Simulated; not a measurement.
# ZrSbF6: one candidate structure

Aim: relax ZrSbF6 from this start, ZrTiF6 type (Fm-3m, No. 225), and see where it ends.

Method: DFT PBE, scalar-relativistic, plane waves, PAW.

### Step 1. Starting point

Symmetry: Fm-3m, No. 225, cubic system. Conventional cell: a = 8.343 Å, b = 8.343 Å, c = 8.343 Å, α = 90.00°, β = 90.00°, γ = 90.00°. Zr (site symmetry m-3m) is surrounded by 6 F at 2.03 Å. Sb (site symmetry m-3m) has 6 F at 2.14 Å in its first shell of neighbours. F (site symmetry 4mm) has 1 Zr at 2.03 Å and 1 Sb at 2.14 Å in its first shell of neighbours.

Structure file:

```
CELL_PARAMETERS angstrom
0.00000 4.17171 4.17171
4.17171 0.00000 4.17171
4.17171 4.17171 0.00000
ATOMIC_POSITIONS crystal
Zr 0.00000 0.00000 0.00000
Sb 0.50000 0.50000 0.50000
F 0.24318 0.24318 0.75682
F 0.75682 0.75682 0.24318
F 0.75682 0.24318 0.24318
F 0.24318 0.75682 0.75682
F 0.24318 0.75682 0.24318
F 0.75682 0.24318 0.75682
```

### Step 2. A first look at the start

Contents of input.yaml:

```yaml
crystal:
  lattice:
    - [0.0, 4.1717139853, 4.1717139853]
    - [4.1717139853, 0.0, 4.1717139853]
    - [4.1717139853, 4.1717139853, 0.0]
  atoms:
    - { symbol: Zr, position: [0.0, 0.0, 0.0] }
    - { symbol: Sb, position: [0.5, 0.5, 0.5] }
    - { symbol: F, position: [0.24318, 0.24318, 0.75682] }
    - { symbol: F, position: [0.75682, 0.75682, 0.24318] }
    - { symbol: F, position: [0.75682, 0.24318, 0.24318] }
    - { symbol: F, position: [0.24318, 0.75682, 0.75682] }
    - { symbol: F, position: [0.24318, 0.75682, 0.24318] }
    - { symbol: F, position: [0.75682, 0.24318, 0.75682] }
basis:
  ecutwfc: 420
kpoints:
  mp_grid: { grid: [4, 4, 4] }
hamiltonian:
  xc: pbe
scf:
  occupations: { method: gaussian, width: 0.1 }
  lower_state_search: "off"
output:
  forces: true
  stress: true
  eigenvalues: true
```

On the command line:

```console
$ dft run input.yaml --threads 1 --pin off --max-ram 2560MiB --backend cpu --events-out ev --progress --plain --runs-dir out
```

Log, cut to the lines that bear on the results:

```text
[...]
SCF converged after 8 iterations
Free energy (F): -15523.186200 eV
[...]
E sigma→0 (E₀):  -15523.168376 eV
Entropy (-TS):   -0.035649 eV (-4.456 meV/atom)
Fermi energy:    7.732176 eV
[...]
--- Forces (eV/Å), atoms counted from 1 ---
  atom   1  Zr     0.00000000    -0.00000000     0.00000000
  atom   2  Sb     0.00000000    -0.00000000    -0.00000000
  atom   3  F      0.00000000    -0.00000000    -0.52074683
  atom   4  F      0.00000000    -0.00000000     0.52074683
  atom   5  F     -0.52074683    -0.00000000    -0.00000000
  atom   6  F      0.52074683     0.00000000     0.00000000
  atom   7  F      0.00000000    -0.52074683    -0.00000000
  atom   8  F     -0.00000000     0.52074683    -0.00000000
[...]
--- Stress (GPa, compression-positive) ---
       13.120477      -0.000000       0.000000
       -0.000000      13.120477      -0.000000
       -0.000000       0.000000      13.120477
  P = ⅓ Tr σ = 13.1205 GPa (131.205 kbar)
--- Band table (eV; the first three rows and the last of 8) ---
[...]
```

Run time: 3 s. Hardware: 1 thread of Arm Neoverse V2, shared host; peak memory 0.4 GiB.

Read-out: pressure 13.1 GPa, largest force 0.52 eV/Å, gap on this mesh none (metal). Stress or forces are large, so a loose relaxation on a coarse mesh comes first.

### Step 3. A loose first relaxation

input.yaml: that of step 2 with these lines changed.

```diff
@@ -27 +27,6 @@
   eigenvalues: true
+relax:
+  adjacent_minimum: "off"
+  f_tol: 0.04
+  max_steps: 70
+  cell: { stress_tol: 0.4 }
```

On the command line:

```console
$ dft run input.yaml --threads 1 --pin off --max-ram 2560MiB --backend cpu --events-out ev --progress --plain --runs-dir out
```

Log:

```text
Warning: RAYON_NUM_THREADS=1 ignored (pool sized by the plan → 1); use --threads N
Engine: dft, aarch64-unknown-linux-gnu
Pseudopotentials: kind: paw
Pseudopotential: Zr, paw, valence charge 12, recommended cutoff 420 eV (normal), Zr.paw
Pseudopotential: Sb, paw, valence charge 15, recommended cutoff 420 eV (normal), Sb.paw
Pseudopotential: F, paw, valence charge 7, recommended cutoff 420 eV (normal), F.paw
Functional definition: PBE
  parameter kappa = 0.804
  parameter beta = 0.06672455060314922
  exchange = pbe_x(kappa = kappa, mu = beta*pi^2/3)
  correlation = pbe_c(beta = beta)
Crystal: 8 atoms, lattice volume = 145.202 Å³
Basis set: ecut = 420 eV, 2741 PW (Γ), exchange–correlation on 80×80×80 points (8 copies of the dense FFT grid, shifted against one another)
Bands: 43, of which v1, the nominal top of the filled ones, is band 35 counted from 1 (34 counted from 0)
Symmetry: 48 space group operations
Space group: Fm-3m (ITA 225), of the structure as read, at distance tolerance 5.3e-5 Å
k-points: 8 of 64
Non-local potential: Zr, projectors of the file, l = 0: 3, l = 1: 2, l = 2: 2, l = 3: 2
Non-local potential: Sb, projectors of the file, l = 0: 2, l = 1: 2, l = 2: 2, l = 3: 2
Non-local potential: F, projectors of the file, l = 0: 2, l = 1: 2, l = 2: 1
PAW form: soft (Blöchl's): semilocal exchange-correlation on the pseudo side does not see the compensation charge
PAW one-centre angular grid: Zr, 590 points (default); XC on 64 Gauss nodes
PAW one-centre angular grid: Sb, 590 points (default); XC on 64 Gauss nodes
PAW one-centre angular grid: F, 110 points (default); XC on 64 Gauss nodes
Initial density: superposition of atomic densities (neutral atoms: chi_scale 0, normalization atom), corrected by the library's trained network
Initial wavefunctions: pseudopotential atomic-orbital guess
Functional: x = pbe(κ = 0.804, μ = 0.2195149727645171), c = pbe(β = 0.06672455060314922)
SCF iter   1: F=—  HF=-15523.220879 eV  |F-HF|=—  |Δ(HF+E_count)|=         —  Δρ=8.34e-3  dr2=2.11e-1  ethr=1.77e-3  ⟨swp⟩=6.0  Hψ=1413  notcnv=0
preconditioner: auto → LDOS  [metal: Δε(μ)=0.058 eV  Ē_g=10.491 eV  σ=0.100 eV  W_gap=0.31  n_scr=26 (ndim 8)  ℏωp=19.2 eV  f_vac=0.301  D(μ)=8.64/eV (n_scr^D=64)  β→1.0]
SCF iter   2: F=—  HF=-15523.205812 eV  |F-HF|=—  |Δ(HF+E_count)|=   1.51e-2  Δρ=5.67e-3  dr2=1.16e-1  ethr=3.06e-4  ⟨swp⟩=2.0  Hψ=434  notcnv=0  defer=8
SCF iter   3: F=—  HF=-15523.190743 eV  |F-HF|=—  |Δ(HF+E_count)|=   1.51e-2  Δρ=3.18e-3  dr2=2.94e-2  ethr=1.67e-4  ⟨swp⟩=2.0  Hψ=369  notcnv=0  defer=8
SCF iter   4: F=—  HF=-15523.186892 eV  |F-HF|=—  |Δ(HF+E_count)|=   3.85e-3  Δρ=9.10e-4  dr2=2.57e-3  ethr=4.26e-5  ⟨swp⟩=2.0  Hψ=480  notcnv=0  defer=8
SCF iter   5: F=—  HF=-15523.186223 eV  |F-HF|=—  |Δ(HF+E_count)|=   6.69e-4  Δρ=3.95e-4  dr2=5.61e-4  ethr=3.73e-6  ⟨swp⟩=2.2  Hψ=521  notcnv=0  defer=8
SCF iter   6: F=—  HF=-15523.186193 eV  |F-HF|=—  |Δ(HF+E_count)|=   2.94e-5  Δρ=1.42e-4  dr2=3.34e-5  ethr=8.13e-7  ⟨swp⟩=2.0  Hψ=403  notcnv=0  defer=8
SCF iter   7: F=—  HF=-15523.186200 eV  |F-HF|=—  |Δ(HF+E_count)|=   6.91e-6  Δρ=2.74e-5  dr2=6.93e-7  ethr=4.84e-8  ⟨swp⟩=2.0  Hψ=506  notcnv=0  defer=11
SCF iter   8: F=-15523.186200 eV  HF=-15523.186200 eV  |F-HF|=2.42e-8  |Δ(HF+E_count)|=   1.79e-7  Δρ=6.51e-6  dr2=2.73e-8  ethr=1.45e-10  ⟨swp⟩=10.2  Hψ=1683  notcnv=0
SCF 1 converged in 8 iterations: F = -15523.186200 eV  dr2 = 2.73e-8
relax step   1: F+E_penalty+E_count = -15523.18620002 eV  Δ(F+E_penalty+E_count) = +0.000e0 eV  max|allowed force component| = 5.207e-1 eV/Å  Δτ_max = 0.0000 Å  P = +13.120 GPa  Ω = 145.202 Å³  (8 SCF iters, dr2 threshold 1.00e-7 eV, accepted)
Crystal: 8 atoms, lattice volume = 165.740 Å³
Basis set: ecut = 420 eV, 3287 PW (Γ), exchange–correlation on 80×80×80 points (8 copies of the dense FFT grid, shifted against one another)
Initial density: handed on by an earlier stage of this run
Initial wavefunctions: those handed on with the density
iter 1 solved again at ethr=2.06e-3 eV; its pass at ethr=3.10e-3 eV (dr2=1.42e0 eV) is discarded
SCF iter   1: F=—  HF=-15524.327852 eV  |F-HF|=—  |Δ(HF+E_count)|=         —  Δρ=1.71e-2  dr2=1.42e0  ethr=2.06e-3  ⟨swp⟩=1.0  Hψ=1963  notcnv=0
preconditioner: auto → LDOS  [metal: Δε(μ)=0.056 eV  Ē_g=9.832 eV  σ=0.100 eV  W_gap=0.31  n_scr=26 (ndim 8)  ℏωp=18.0 eV  f_vac=0.357  D(μ)=7.93/eV (n_scr^D=64)  β→1.0]
SCF iter   2: F=—  HF=-15524.051148 eV  |F-HF|=—  |Δ(HF+E_count)|=   2.77e-1  Δρ=9.91e-3  dr2=4.89e-1  ethr=2.06e-3  ⟨swp⟩=2.2  Hψ=412  notcnv=0
SCF iter   3: F=—  HF=-15523.983491 eV  |F-HF|=—  |Δ(HF+E_count)|=   6.77e-2  Δρ=5.66e-3  dr2=2.53e-2  ethr=7.09e-4  ⟨swp⟩=3.0  Hψ=629  notcnv=0  defer=2
SCF iter   4: F=—  HF=-15523.972776 eV  |F-HF|=—  |Δ(HF+E_count)|=   1.07e-2  Δρ=1.18e-3  dr2=1.51e-3  ethr=3.67e-5  ⟨swp⟩=2.6  Hψ=716  notcnv=0  defer=7
SCF iter   5: F=—  HF=-15523.972452 eV  |F-HF|=—  |Δ(HF+E_count)|=   3.24e-4  Δρ=2.50e-4  dr2=3.56e-4  ethr=2.19e-6  ⟨swp⟩=2.0  Hψ=613  notcnv=0  defer=7
SCF iter   6: F=—  HF=-15523.972225 eV  |F-HF|=—  |Δ(HF+E_count)|=   2.27e-4  Δρ=1.29e-4  dr2=9.70e-5  ethr=5.15e-7  ⟨swp⟩=1.1  Hψ=335  notcnv=0  defer=7
SCF iter   7: F=—  HF=-15523.972217 eV  |F-HF|=—  |Δ(HF+E_count)|=   8.08e-6  Δρ=8.49e-5  dr2=2.00e-5  ethr=1.41e-7  ⟨swp⟩=1.2  Hψ=336  notcnv=0  defer=7
SCF iter   8: F=—  HF=-15523.972213 eV  |F-HF|=—  |Δ(HF+E_count)|=   3.99e-6  Δρ=2.01e-5  dr2=2.21e-6  ethr=2.90e-8  ⟨swp⟩=2.0  Hψ=586  notcnv=0  defer=7
SCF iter   9: F=-15523.972213 eV  HF=-15523.972213 eV  |F-HF|=8.21e-9  |Δ(HF+E_count)|=   1.05e-7  Δρ=3.08e-6  dr2=1.56e-8  ethr=1.16e-9  ⟨swp⟩=12.5  Hψ=1404  notcnv=0
the search or the solves at the SCF's close seem to have found levels that the self-consistency loop had missed (the run counts 2). By its estimate they hold under 1e-12 electrons; where the run keeps them, the occupations were computed again with them
SCF 2 converged in 9 iterations: F = -15523.972213 eV  dr2 = 1.56e-8
relax step   2: F+E_penalty+E_count = -15523.97221280 eV  Δ(F+E_penalty+E_count) = -7.860e-1 eV  max|allowed force component| = 6.187e-1 eV/Å  Δτ_max = 0.0371 Å  P = -0.514 GPa  Ω = 165.740 Å³  energy of the carried Pulay correction = -5.956e-2 eV  (9 SCF iters, dr2 threshold 8.00e-7 eV, accepted)
Crystal: 8 atoms, lattice volume = 166.883 Å³
iter 1 solved again at ethr=9.32e-5 eV; its pass at ethr=3.10e-3 eV (dr2=6.43e-2 eV) is discarded
SCF iter   1: F=—  HF=-15524.040078 eV  |F-HF|=—  |Δ(HF+E_count)|=         —  Δρ=4.20e-3  dr2=6.41e-2  ethr=9.32e-5  ⟨swp⟩=1.0  Hψ=1209  notcnv=0
preconditioner: auto → LDOS  [metal: Δε(μ)=0.052 eV  Ē_g=9.532 eV  σ=0.100 eV  W_gap=0.28  n_scr=26 (ndim 8)  ℏωp=18.0 eV  f_vac=0.346  D(μ)=8.08/eV (n_scr^D=64)  β→1.0]
SCF iter   2: F=—  HF=-15524.036161 eV  |F-HF|=—  |Δ(HF+E_count)|=   3.92e-3  Δρ=2.28e-3  dr2=3.26e-2  ethr=9.30e-5  ⟨swp⟩=1.0  Hψ=344  notcnv=0
SCF iter   3: F=—  HF=-15524.031564 eV  |F-HF|=—  |Δ(HF+E_count)|=   4.60e-3  Δρ=7.43e-4  dr2=2.67e-3  ethr=4.72e-5  ⟨swp⟩=1.1  Hψ=345  notcnv=0
SCF iter   4: F=—  HF=-15524.031394 eV  |F-HF|=—  |Δ(HF+E_count)|=   1.70e-4  Δρ=4.09e-4  dr2=4.19e-4  ethr=3.88e-6  ⟨swp⟩=2.0  Hψ=473  notcnv=0
SCF iter   5: F=—  HF=-15524.031140 eV  |F-HF|=—  |Δ(HF+E_count)|=   2.55e-4  Δρ=2.35e-4  dr2=1.29e-4  ethr=6.07e-7  ⟨swp⟩=2.0  Hψ=615  notcnv=0
SCF iter   6: F=—  HF=-15524.031127 eV  |F-HF|=—  |Δ(HF+E_count)|=   1.31e-5  Δρ=8.10e-5  dr2=2.46e-5  ethr=1.87e-7  ⟨swp⟩=2.0  Hψ=503  notcnv=0
SCF iter   7: F=-15524.031123 eV  HF=-15524.031122 eV  |F-HF|=1.08e-7  |Δ(HF+E_count)|=   4.21e-6  Δρ=1.83e-5  dr2=5.52e-7  ethr=1.16e-9  ⟨swp⟩=5.1  Hψ=1640  notcnv=0
SCF 3 converged in 7 iterations: F = -15524.031123 eV  dr2 = 5.52e-7
relax step   3: F+E_penalty+E_count = -15524.03112258 eV  Δ(F+E_penalty+E_count) = -5.891e-2 eV  max|allowed force component| = 4.936e-1 eV/Å  Δτ_max = 0.0188 Å  P = -0.500 GPa  Ω = 166.883 Å³  energy of the carried Pulay correction = -6.265e-2 eV  (7 SCF iters, dr2 threshold 8.00e-7 eV, accepted)
[... 13 lines left out ...]
relax step   4: F+E_penalty+E_count = -15524.08411431 eV  Δ(F+E_penalty+E_count) = -5.299e-2 eV  max|allowed force component| = 2.421e-1 eV/Å  Δτ_max = 0.0610 Å  P = +0.162 GPa  Ω = 170.813 Å³  energy of the carried Pulay correction = -7.309e-2 eV  (8 SCF iters, dr2 threshold 8.00e-7 eV, accepted)
[... 12 lines left out ...]
relax step   5: F+E_penalty+E_count = -15524.09848098 eV  Δ(F+E_penalty+E_count) = -1.437e-2 eV  max|allowed force component| = 1.392e-2 eV/Å  Δτ_max = 0.0167 Å  P = +0.036 GPa  Ω = 169.476 Å³  energy of the carried Pulay correction = -6.956e-2 eV  (7 SCF iters, dr2 threshold 8.00e-7 eV, accepted)
[... 14 lines left out ...]
relax step   6: F+E_penalty+E_count = -15524.29154328 eV  Δ(F+E_penalty+E_count) = -1.931e-1 eV  max|allowed force component| = 1.841e-2 eV/Å  Δτ_max = 0.0000 Å  P = +1.912 GPa  Ω = 169.476 Å³  stress off target by 1.91e0 GPa  SCF on the basis re-selected at this cell (its energy is not comparable with the rows above)  (9 SCF iters)
[... 12 lines left out ...]
relax step   7: F+E_penalty+E_count = -15524.31315897 eV  Δ(F+E_penalty+E_count) = -2.162e-2 eV  max|allowed force component| = 2.174e-2 eV/Å  Δτ_max = 0.0133 Å  P = +0.759 GPa  Ω = 173.602 Å³  energy of the carried Pulay correction = -1.242e-2 eV  (6 SCF iters, dr2 threshold 8.00e-7 eV, accepted)
[... 12 lines left out ...]
relax step   8: F+E_penalty+E_count = -15524.30785934 eV  Δ(F+E_penalty+E_count) = +5.300e-3 eV  max|allowed force component| = 1.203e-2 eV/Å  Δτ_max = 0.0058 Å  P = -0.152 GPa  Ω = 176.527 Å³  energy of the carried Pulay correction = -2.298e-2 eV  (7 SCF iters, dr2 threshold 8.00e-7 eV, accepted)
iter 1 solved again at ethr=1.37e-7 eV; its pass at ethr=3.10e-3 eV (dr2=9.42e-5 eV) is discarded
SCF iter   1: F=—  HF=-15524.331324 eV  |F-HF|=—  |Δ(HF+E_count)|=         —  Δρ=4.27e-4  dr2=4.83e-5  ethr=1.37e-7  ⟨swp⟩=3.2  Hψ=2366  notcnv=0
preconditioner: auto → LDOS  [metal: Δε(μ)=0.032 eV  Ē_g=9.204 eV  σ=0.100 eV  W_gap=0.18  n_scr=26 (ndim 8)  ℏωp=17.5 eV  f_vac=0.358  D(μ)=7.84/eV (n_scr^D=64)  β→1.0]
SCF iter   2: F=—  HF=-15524.332124 eV  |F-HF|=—  |Δ(HF+E_count)|=   8.00e-4  Δρ=1.83e-4  dr2=2.72e-5  ethr=7.01e-8  ⟨swp⟩=2.4  Hψ=611  notcnv=0
SCF iter   3: F=—  HF=-15524.332119 eV  |F-HF|=—  |Δ(HF+E_count)|=   4.97e-6  Δρ=3.05e-5  dr2=6.68e-7  ethr=3.94e-8  ⟨swp⟩=2.0  Hψ=548  notcnv=0
SCF iter   4: F=—  HF=-15524.332245 eV  |F-HF|=—  |Δ(HF+E_count)|=   1.26e-4  Δρ=5.98e-6  dr2=1.30e-7  ethr=9.68e-10  ⟨swp⟩=2.1  Hψ=549  notcnv=0
SCF iter   5: F=—  HF=-15524.332245 eV  |F-HF|=—  |Δ(HF+E_count)|=  1.56e-10  Δρ=2.86e-6  dr2=4.85e-8  ethr=1.89e-10  ⟨swp⟩=1.6  Hψ=418  notcnv=0
SCF iter   6: F=—  HF=-15524.332245 eV  |F-HF|=—  |Δ(HF+E_count)|=   7.79e-9  Δρ=1.79e-6  dr2=1.42e-8  ethr=7.04e-11  ⟨swp⟩=1.6  Hψ=418  notcnv=0
SCF iter   7: F=-15524.332245 eV  HF=-15524.332245 eV  |F-HF|=2.30e-9  |Δ(HF+E_count)|=   3.54e-9  Δρ=1.14e-6  dr2=3.69e-9  ethr=7.42e-12  ⟨swp⟩=4.6  Hψ=1156  notcnv=0
SCF 9 converged in 7 iterations: F = -15524.332245 eV  dr2 = 3.69e-9
relax step   9: F+E_penalty+E_count = -15524.33224465 eV  Δ(F+E_penalty+E_count) = -2.439e-2 eV  max|allowed force component| = 1.251e-2 eV/Å  Δτ_max = 0.0000 Å  P = -0.085 GPa  Ω = 176.527 Å³  stress off target by 8.52e-2 GPa  SCF on the basis re-selected at this cell (its energy is not comparable with the rows above)  (7 SCF iters)
basis re-selected at this cell: Δ(F+E_penalty+E_count) = -2.439e-2 eV, ΔP = +0.066 GPa vs the last step (what re-selecting the basis moved, of the pressure what is left beyond the Pulay correction that the steps carried, after the strain that the cell walked since its last selection, with what the two solves' SCF thresholds leave and, on support functions, any second-order correction that the steps lacked; it is no measure of the basis error at this ecutwfc). This SCF's stress stands 8.52e-2 GPa from its target on what of the cell is left free (relax.cell.stress_tol is 4.00e-1 GPa) and its largest allowed force component is 1.25e-2 eV/Å (relax.f_tol is 4.00e-2 eV/Å): within both
SCF converged after 7 iterations
Free energy (F): -15524.332245 eV
Harris-Foulkes:  -15524.332245 eV  (|F-HF|=2.30e-9)
Internal energy: -15524.293099 eV  (E = F + TS)
E sigma→0 (E₀):  -15524.312672 eV
Entropy (-TS):   -0.039145 eV (-4.893 meV/atom)
Fermi energy:    4.550827 eV
--- Per-component energies (eV) ---
  E_band       = -868.443285
  E_kinetic    = 1772.196918
  E_local      = -8242.305270  (includes V_loc(G=0)·N_el)
  E_nonlocal   = 874.218612
  E_hartree    = 3292.856175
  E_xc         = -776.863220
  E_vxc        = -897.408507  (∫ρ·V_xc dr)
  E_paw        = -8726.016605  (= ΣΔE_a)
  E_vpaw       = -960.869179  (= ΣTr[D̂ρ^β])
  E_aug_tail   = 0.012380  (compensation charges beyond the density's cutoff)
  E_ewald      = -3718.392089
  E_smearing   = -0.039145  (= −TS)
  E_closure    = 0.000000  (closes the sum)
  Σ components = -15524.332245   (vs F -15524.332245, Δ=0.00e0)
--- Forces (eV/Å), atoms counted from 1 ---
  atom   1  Zr     0.00000000     0.00000000    -0.00000000
  atom   2  Sb     0.00000000    -0.00000000    -0.00000000
  atom   3  F      0.00000000    -0.00000000    -0.01251075
  atom   4  F     -0.00000000    -0.00000000     0.01251075
  atom   5  F     -0.01251075    -0.00000000    -0.00000000
  atom   6  F      0.01251075     0.00000000    -0.00000000
  atom   7  F     -0.00000000    -0.01251075    -0.00000000
  atom   8  F      0.00000000     0.01251075     0.00000000
  max |Σ_I F_I| component: 1.73e-18 eV/Å
--- Stress (GPa, compression-positive) ---
       -0.085226       0.000000       0.000000
        0.000000      -0.085226       0.000000
        0.000000       0.000000      -0.085226
  P = ⅓ Tr σ = -0.0852 GPa (-0.852 kbar)
--- Band table (eV; the first three rows and the last of 8) ---
  k-point 0: bands = ["-47.3108", "-27.1524", "-27.1524", "-27.1454", "-27.1454", "-27.1454", "-25.8093", "-25.8093", "-25.8093", "-21.1372", "-20.9938", "-20.9938", "-20.2787", "-20.2787", "-20.2787", "-7.0611", "-4.0030", "-4.0030", "-3.3619", "-3.3619", "-3.3619", "-3.1330", "-3.1330", "-3.1330", "-2.0098", "-2.0098", "-2.0098", "-1.9005", "-1.9005", "-1.9005", "-1.4720", "-1.4720", "-1.4720", "-1.3054", "5.0636", "5.0636", "5.0636", "5.6393", "5.6393", "5.6393", "6.9249", "9.1032", "9.1032"]
  k-point 1: bands = ["-47.3108", "-27.1533", "-27.1533", "-27.1453", "-27.1453", "-27.1453", "-25.8107", "-25.8067", "-25.8067", "-21.1024", "-21.0219", "-21.0219", "-20.3171", "-20.2494", "-20.2494", "-6.9290", "-4.3234", "-4.3234", "-3.7768", "-3.0738", "-3.0738", "-3.0592", "-2.9069", "-2.9069", "-2.2246", "-2.0606", "-2.0606", "-1.9282", "-1.9282", "-1.8605", "-1.5484", "-1.5484", "-1.5152", "-0.8118", "4.6503", "4.7699", "4.7699", "5.7194", "5.7194", "5.8006", "7.5868", "9.4389", "9.4389"]
  k-point 2: bands = ["-47.3108", "-27.1543", "-27.1543", "-27.1453", "-27.1453", "-27.1453", "-25.8121", "-25.8042", "-25.8042", "-21.0640", "-21.0481", "-21.0481", "-20.3591", "-20.2221", "-20.2221", "-6.7752", "-4.5151", "-4.5151", "-4.1403", "-3.0033", "-2.9643", "-2.9643", "-2.5836", "-2.5836", "-2.3534", "-2.1751", "-2.1751", "-1.8986", "-1.8986", "-1.8069", "-1.6629", "-1.6629", "-1.5725", "-0.4502", "4.3548", "4.5167", "4.5167", "5.7794", "5.7794", "5.8958", "8.4901", "9.2291", "9.7711"]
  k-point 7: bands = ["-47.3108", "-27.1537", "-27.1524", "-27.1453", "-27.1453", "-27.1453", "-25.8098", "-25.8098", "-25.8068", "-21.0806", "-21.0544", "-21.0008", "-20.2806", "-20.2806", "-20.2631", "-7.0584", "-4.4362", "-3.6382", "-3.3087", "-3.3087", "-3.2066", "-2.9515", "-2.9515", "-2.8234", "-2.2033", "-2.2033", "-2.1258", "-2.0359", "-1.9775", "-1.9775", "-1.7553", "-1.5911", "-1.5911", "-1.1036", "4.5898", "4.9477", "4.9477", "5.7568", "5.8003", "5.8003", "9.3363", "9.3363", "9.3817"]
--- Relaxed structure (7 steps of the walk, 7 accepted, 2 SCFs on fresh bases) ---
  F+E_penalty+E_count = -15524.33224465 eV   max|allowed force component| = 1.251e-2 eV/Å   (the final SCF, on the basis selected at the relaxed cell)
  cell:  # Å, volume = 176.5272 Å³
    - [1.5540883355183444e-33, 4.452396763696709, 4.452396763696709]
    - [4.452396763696709, 6.560292837501175e-34, 4.452396763696709]
    - [4.452396763696709, 4.452396763696709, 1.719688061102261e-34]
  atoms:
    - { symbol: Zr, position: [-1.0395747899361678e-19, 1.7453740121009325e-34, 1.0395747899361671e-19] }
    - { symbol: Sb, position: [0.49999999999999994, 0.49999999999999994, 0.49999999999999994] }
    - { symbol: F, position: [0.22889324365978905, 0.22889324365978905, 0.7711067563402109] }
    - { symbol: F, position: [0.771106756340211, 0.771106756340211, 0.22889324365978891] }
    - { symbol: F, position: [0.7711067563402108, 0.22889324365978908, 0.22889324365978908] }
    - { symbol: F, position: [0.22889324365978891, 0.771106756340211, 0.771106756340211] }
    - { symbol: F, position: [0.22889324365978908, 0.7711067563402108, 0.22889324365978908] }
    - { symbol: F, position: [0.771106756340211, 0.22889324365978891, 0.771106756340211] }
```

Run time: 33 s. Hardware: 1 thread of Arm Neoverse V2, shared host; peak memory 0.46 GiB.

The steps of the relaxation:

```
step  E - E(step 1) (eV/cell)  largest force component (eV/Å)  pressure (GPa)  volume (Å³)
   1                   0.0000                          0.5207           13.12       145.20
   2                  -0.7860                          0.6187           -0.51       165.74
   3                  -0.8449                          0.4936           -0.50       166.88
   4                  -0.8979                          0.2421            0.16       170.81
   5                  -0.9123                          0.0139            0.04       169.48
   6                  -1.1053                          0.0184            1.91       169.48
   7                  -1.1270                          0.0217            0.76       173.60
   8                  -1.1217                          0.0120           -0.15       176.53
   9                  -1.1460                          0.0125           -0.09       176.53
```

Step 1 is the start. Steps 6, 9 each repeat the geometry before them on a plane-wave basis chosen anew, so the energy can jump there without any move. The walk judges its steps with a correction for the finite basis (Pulay term) that this column leaves out, so accepted steps can climb here and lower ones be refused.

Lengths and angles in the start's conventional setting:

|  | before | after | change |
| --- | --- | --- | --- |
| a (Å) | 8.343 | 8.905 | +6.7 % |
| b (Å) | 8.343 | 8.905 | +6.7 % |
| c (Å) | 8.343 | 8.905 | +6.7 % |
| volume (Å³/atom) | 18.15 | 22.07 | +21.6 % |
| shortest distance (Å) | 2.029 | 2.038 | +0.5 % |
| space group (0.01 Å) | Fm-3m | Fm-3m | same |

Forces and stress were held to the start's 48 operations: a distortion of lower symmetry was not tested.

(Part 1 of 2 ends here.)
